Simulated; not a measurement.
Runs of the program on WAu. It takes space group F-43m (No. 216, cubic). Conventional cell: a = 5.496 Å, b = 5.496 Å, c = 5.496 Å, α = 90.00°, β = 90.00°, γ = 90.00°. Around W (site symmetry -43m) lie 4 Au at 2.38 Å. Around Au (site symmetry -43m) lie 4 W at 2.38 Å. The cell was built by a generator and needn't be a form met in nature.

```tsv
task	level	spin	cell	k mesh	cutoff (eV)	points for each segment of the path	gap on the mesh (eV)	pressure (GPa)	relaxed volume (Å³/atom)
relaxation of cell and atoms	BLYP	off	relaxed	8 × 8 × 8	420	-	none	0.0	25.83
band structure	r2SCAN	off	as given	8 × 8 × 8	500	14	none	29.1	-
relaxation of cell and atoms	revPBE+D3(BJ)	off	relaxed	8 × 8 × 8	420	-	none	0.0	(a)
band structure	revPBE	off	as given	8 × 8 × 8	420	14	none	34.8	-
band structure	r2SCAN	SOC, no magnetisation	as given	6 × 6 × 6	500	14	none	28.5	-
band structure	PBEsol	SOC, no magnetisation	as given	6 × 6 × 6	420	14	none	25.5	-
band structure	BLYP	off	as given	8 × 8 × 8	420	14	none	40.7	-
relaxation of cell and atoms	revPBE	off	relaxed	8 × 8 × 8	420	-	none	0.0	24.95
band structure	RPBE	off	as given	8 × 8 × 8	420	14	none	35.6	-
relaxation of cell and atoms	RPBE	off	relaxed	8 × 8 × 8	420	-	none	0.0	(b)
relaxation of cell and atoms	revPBE+D4	off	relaxed	8 × 8 × 8	420	-	none	0.0	23.89
```

Alike in all rows: potentials or basis built-in PAW; smearing fermi-dirac 0.05 eV.

Fill in the values left out.

(a) 23.68; (b) 25.09.

Caveats: the PAW data sets come from PBE, with cores solved anew for the run's functional, which leaves a small shift of forces and pressure; the plane-wave basis is chosen anew once the cell has moved, so the energies of steps on either side of that aren't comparable (some runs); the pressure on the cell as given is tens of GPa (some runs); the volume moved by over 15 % (some runs); spin-orbit coupling is left out, which moves the levels of the heavy elements (some runs); pairwise dispersion overbinds metals, which lowers pressure and volume (some runs); so large a pressure means that the cell lies far from this level's equilibrium, or that cutoff or potentials fall short (some runs).

A k mesh can miss the band edges, and rows without SOC leave out spin-orbit coupling on Au, W.

A gap of «none» marks a metal or a gap under the smearing width.

Runs at the PBE level aren't shown here.

Cost: 11 timed runs behind this (inputs of 2 atoms) took 4 to 38 s of wall time each (median 8.7 s), on 2 threads of Arm Neoverse V2. Of these: BLYP band structure, 4 s; revPBE band structure, 4.1 s; revPBE+D4 cell relaxation, 7.5 s; revPBE+D3(BJ) cell relaxation, 9.1 s; BLYP cell relaxation, 11 s; r2SCAN band structure with spin-orbit coupling, 38 s. Launch command: `dft run input.yaml --threads 2 --pin off --max-ram 5632MiB --backend cpu --events-out ev --progress --plain --runs-dir out`. This isn't a like-for-like benchmark. The hosts were shared, so the times are rough. The program was a development build.
